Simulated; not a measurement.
Debugging a single point from an input written key by key of C₂H₄ClFGe, SMILES F[C]1(Cl)[CH2][GeH2]1 (the DFT code, driven from Python).

Contents of `input.yaml`:
```yaml
crystal:
  periodic: [false, false, false]
  atoms:
    - { symbol: F, position_ang: [0.8994, -1.6552, -0.968] }
    - { symbol: C, position_ang: [0.8053, -0.4786, -0.1916] }
    - { symbol: Cl, position_ang: [2.2599, 0.0068, 0.6554] }
    - { symbol: C, position_ang: [0.0431, 0.6185, -0.7005] }
    - { symbol: Ge, position_ang: [-0.8352, -0.2998, 0.8577] }
    - { symbol: H, position_ang: [0.3365, 1.6491, -0.4841] }
    - { symbol: H, position_ang: [-0.5237, 0.3874, -1.6485] }
    - { symbol: H, position_ang: [-2.0677, -1.0166, 0.3762] }
    - { symbol: H, position_ang: [-0.829, 0.7423, 2.0863] }
basis:
  gaussian: { orbitals: def2-SVP }
hamiltonian:
  xc: pbe
output:
  forces: true
spin: 1
```

Notebook, run cell by cell (the value of a cell's last expression is shown):

**Cell 1**
```python
import dft as az
import numpy as np
```

**Cell 2**
```python
session = az.Session.from_deck("input.yaml")
data = session.plan(threads=1).execute().report
```
Output:
```text
Traceback (most recent call last):
  File "<cell 2>", line 1, in <module>
    session = az.Session.from_deck("input.yaml")
dft.RefusalError: YAML parse error: error: line 19 column 1: unknown field `spin`, expected one of crystal, accuracy, basis, kpoints, hamiltonian, magnetization, projection, total_charge, correlation, batch, efield, external_charges, scf, relax, neb, saddle, md, ramp, phonons, dielectric, real_time, elastic, magnetic_configurations, gw, evaluate, workflow, output, checkpoint, execution
  --> <input>:19:1
   |
17 | output:
18 |   forces: true
19 | spin: 1
   | ^ unknown field `spin`, expected one of crystal, accuracy, basis, kpoints, hamiltonian, magnetization, projection, total_charge, correlation, batch, efield, external_charges, scf, relax, neb, saddle, md, ramp, phonons, dielectric, real_time, elastic, magnetic_configurations, gw, evaluate, workflow, output, checkpoint, execution
```

Why does it end like this?

The fault: unknown key. Mended:

```diff
--- input.yaml
+++ input.yaml
@@ -19 +18,0 @@
-spin: 1
```

Notebook, run cell by cell (the value of a cell's last expression is shown):

(earlier cells as before)

**Cell 2**
```python
session = az.Session.from_deck("input.yaml")
data = session.plan(threads=1).execute().report
```

**Cell 3**
```python
print(f"E = {data['free_energy_ev']:.6f} eV = {data['free_energy_ev'] / 27.211386246:.7f} Ha")
print("converged:", data["converged"], " doubts:", data["published_state_doubts"] or "none")
symbols = ["F", "C", "Cl", "C", "Ge", "H", "H", "H", "H"]
field = data["mean_field"]
print("<S^2> =", round(abs(field["state"]["spin_squared"]), 4), " all-electron relativity setting:", field["relativity"])
print("passes:", field["passes"])
if "symmetry" in field:
    print("occupied orbitals by irrep:", field["symmetry"]["occupied"])
```
Output:
```text
E = -73861.081150 eV = -2714.3446674 Ha
converged: True  doubts: none
<S^2> = 0.0  all-electron relativity setting: none
passes: {'evaluations': 17, 'products': 11}
occupied orbitals by irrep: [{'A': 37}, {'A': 37}]
```

**Cell 4**
```python
forces = np.array(data["forces_ev_ang"])
print("largest force", round(float(np.linalg.norm(forces, axis=1).max()), 4), "eV/A, rms", round(float(np.sqrt((forces ** 2).mean())), 4))
charges = data["charge_distribution"]
dipole = np.array(charges["dipole_moment_e_ang"]) * 4.803205
print("dipole (D): {:.3f} {:.3f} {:.3f}, length {:.3f}".format(*dipole, np.linalg.norm(dipole)))
print("atom  Mulliken   Lowdin")
for symbol, m, l in zip(symbols, charges["mulliken_charges_e"], charges["lowdin_charges_e"]):
    print(f"{symbol:4s} {m:9.3f} {l:8.3f}")
```
Output:
```text
largest force 2.8039 eV/A, rms 0.904
dipole (D): -1.438 1.047 0.231, length 1.794
atom  Mulliken   Lowdin
F       -0.177    0.062
C        0.035   -0.280
Cl      -0.058    0.264
C       -0.103   -0.108
Ge       0.148    0.009
H        0.080    0.031
H        0.090    0.056
H       -0.008   -0.026
H       -0.007   -0.008
```

Notes:
- Total energies depend on the basis set; only differences at equal settings carry meaning.
- The geometry is a force-field or estimated start, not a minimum of this method, and the basis set is short of its limit.
- The Löwdin charges here are taken after orthogonalising the functions within each atom; they differ from plain Löwdin charges, and their signs can be unphysical.
- Wall time of the script: 3.9 s on 1 thread of Arm Neoverse V1, on a shared host, peak memory 0.21 GiB.

(Lines on the test bed's own set-up are left out of the output.)
